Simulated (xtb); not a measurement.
# C3H6BF (SMILES CC1CB1F) at GFN1-xTB

We compute a structure relaxation of C3H6BF. 

Program for the calculation: xtb 6.7.1.

2 further runs of the same task are left out: 2 set aside as unsound or not needed.

**1. The molecule**

C3H6BF has 11 atoms, charge 0, and is taken as a singlet. As SMILES, `CC1CB1F`. The coordinates come from a GFN2-xTB relaxation. The run starts from this shape.

Bond lengths: C1–C2 1.518 Å, C2–C3 1.559 Å, C2–B4 1.534 Å, C3–B4 1.529 Å, B4–F5 1.314 Å, C1–H6 1.088 Å, C1–H7 1.088 Å, C1–H8 1.090 Å, C2–H9 1.086 Å, C3–H10 1.083 Å, C3–H11 1.080 Å. Some angles: C1–C2–C3 118.2°, C1–C2–B4 124.6°, C3–C2–B4 59.2°, C2–C3–B4 59.6°, C2–B4–C3 61.2°, C2–B4–F5 150.2°, C3–B4–F5 148.5°, C1–C2–H9 111.3°, C3–C2–H9 113.7°, B4–C2–H9 119.4°.

**2. A structure relaxation at GFN1-xTB**

Contents of .CHRG:

```
0
```

Contents of .UHF:

```
0
```

Contents of mol.xyz:

```xyz
11

C     -1.04582000     0.32049000     0.87979000
C     -0.28228000    -0.41038000    -0.20976000
C      1.27378000    -0.31526000    -0.20889000
B      0.46235000     0.27654000    -1.36178000
F      0.44403000     0.95660000    -2.48622000
H     -2.09532000     0.41949000     0.60860000
H     -0.63700000     1.31696000     1.03010000
H     -0.98453000    -0.22304000     1.82208000
H     -0.65789000    -1.42051000    -0.34490000
H      1.70650000     0.32614000     0.54820000
H      1.81617000    -1.24703000    -0.27722000
```

On the command line:

```bash
xtb mol.xyz -o vtight --gfn1 > out.txt 2> xtb.err
```

Log:

```text
* xtb version 6.7.1
[...]
[WARNING] Please study the warnings concerning your input carefully
-1- prog_main_parseArguments: The use of '--gfn1' is discouraged, please use '--gfn 1' next time
########################################################################
[...]
          :  # basis functions                  32          :
[...]
          :  # electrons                        28          :
[...]
          :  Hamiltonian                  GFN1-xTB          :
[...]
          :  net charge                          0          :
          :  unpaired electrons                  0          :
[...]
   *** convergence criteria satisfied after 10 iterations ***
[...]
   *** GEOMETRY OPTIMIZATION CONVERGED AFTER 11 ITERATIONS ***
[...]
   *** convergence criteria satisfied after 3 iterations ***
[...]
         ::                     SUMMARY                     ::
         :::::::::::::::::::::::::::::::::::::::::::::::::::::
         :: total energy             -16.121810547853 Eh    ::
         :: gradient norm              0.000081078373 Eh/a0 ::
         :: HOMO-LUMO gap              4.385939804673 eV    ::
         ::.................................................::
         :: SCC energy               -16.302869640277 Eh    ::
         :: -> electrostatic           0.017300037646 Eh    ::
         :: repulsion energy           0.184023144791 Eh    ::
         :: dispersion energy         -0.002964052367 Eh    ::
         :: halogen bond corr.         0.000000000000 Eh    ::
         :: add. restraining           0.000000000000 Eh    ::
         :: total charge              -0.000000000000 e     ::
         :::::::::::::::::::::::::::::::::::::::::::::::::::::
[...]
        14        2.0000           -0.4140042             -11.2656 (HOMO)
        15                         -0.2528238              -6.8797 (LUMO)
[...]
     #   Z sym  total        # sym  WBO       # sym  WBO       # sym  WBO
 ---------------------------------------------------------------------------
     1   6 C    3.997 --     2 C    0.998     7 H    0.988     8 H    0.985
                             6 H    0.984
     2   6 C    3.923 --     4 B    1.002     1 C    0.998     9 H    0.960
                             3 C    0.915
     3   6 C    3.918 --     4 B    1.010    11 H    0.964    10 H    0.961
                             2 C    0.915
     4   5 B    3.171 --     5 F    1.076     3 C    1.010     2 C    1.002
     5   9 F    1.176 --     4 B    1.076
     6   1 H    1.007 --     1 C    0.984
     7   1 H    1.004 --     1 C    0.988
     8   1 H    1.007 --     1 C    0.985
     9   1 H    1.002 --     2 C    0.960
    10   1 H    0.999 --     3 C    0.961
[...]
          | TOTAL ENERGY              -16.121810547853 Eh   |
          | GRADIENT NORM               0.000081078373 Eh/α |
          | HOMO-LUMO GAP               4.385939804673 eV   |
           -------------------------------------------------
[...]
```

Standard error:

```text
normal termination of xtb
```

It also wrote xtbopt.xyz:

```text
11
 energy: -16.121810547853 gnorm: 0.000081078373 xtb: 6.7.1
C           -1.05097171099950        0.32821189476603        0.87612896059638
C           -0.28878549711185       -0.41603548463379       -0.21018552388660
C            1.28730947621312       -0.31774245635642       -0.21026238648454
B            0.46112868831272        0.26292184663379       -1.34411124805333
F            0.43855770341792        0.96452868821207       -2.46349844549593
H           -2.10626386132024        0.40022713338523        0.60767829318097
H           -0.65752393860941        1.33730425452179        1.00289297962367
H           -0.97008971328307       -0.19771300732825        1.82963223514587
H           -0.65473673008623       -1.43231292587543       -0.34535483768964
H            1.72559416168926        0.33201329921493        0.54066882492133
H            1.81577142177730       -1.26140324253998       -0.28358885185817
```

Run time: 0.31 s. Hardware: 1 thread of Intel Xeon at 2.50GHz (Skylake/Cascade Lake), shared host.

Step by step:

```
step  energy from the first frame kept (eV)
   0                                 0.0000
   1                                -0.0106
   2                                -0.0125
   3                                -0.0126
   4                                -0.0127
   5                                -0.0128
   6                                -0.0128
   7                                -0.0128
   8                                -0.0128
   9                                -0.0128
  10                                -0.0129
```

After the run. Bond lengths: C1–C2 1.521 Å, C2–C3 1.579 Å, C2–B4 1.520 Å, C3–B4 1.518 Å, B4–F5 1.321 Å, C1–H6 1.091 Å, C1–H7 1.090 Å, C1–H8 1.092 Å, C2–H9 1.089 Å, C3–H10 1.085 Å, C3–H11 1.084 Å. Some angles: C1–C2–C3 118.0°, C1–C2–B4 124.2°, C3–C2–B4 58.6°, C2–C3–B4 58.7°, C2–B4–C3 62.6°, C2–B4–F5 149.4°, C3–B4–F5 147.7°, C1–C2–H9 112.1°, C3–C2–H9 113.2°, B4–C2–H9 119.4°.

**3. Results**

Level: GFN1-xTB.

| quantity | value |
| --- | --- |
| total energy at the end | -16.12181 Eh |
| dipole moment | 1.21 D |
| HOMO energy | -11.27 eV |
| LUMO energy | -6.88 eV |
| HOMO–LUMO gap | 4.39 eV |
| dispersion energy | -7.78 kJ/mol |

In words: At the final geometry: Bond lengths: C1–C2 1.521 Å, C2–C3 1.579 Å, C2–B4 1.520 Å, C3–B4 1.518 Å, B4–F5 1.321 Å, C1–H6 1.091 Å, C1–H7 1.090 Å, C1–H8 1.092 Å, C2–H9 1.089 Å, C3–H10 1.085 Å, C3–H11 1.084 Å. Some angles: C1–C2–C3 118.0°, C1–C2–B4 124.2°, C3–C2–B4 58.6°, C2–C3–B4 58.7°, C2–B4–C3 62.6°, C2–B4–F5 149.4°, C3–B4–F5 147.7°, C1–C2–H9 112.1°, C3–C2–H9 113.2°, B4–C2–H9 119.4°. The optimisation took 11 steps and changed the energy by -0.013 eV.
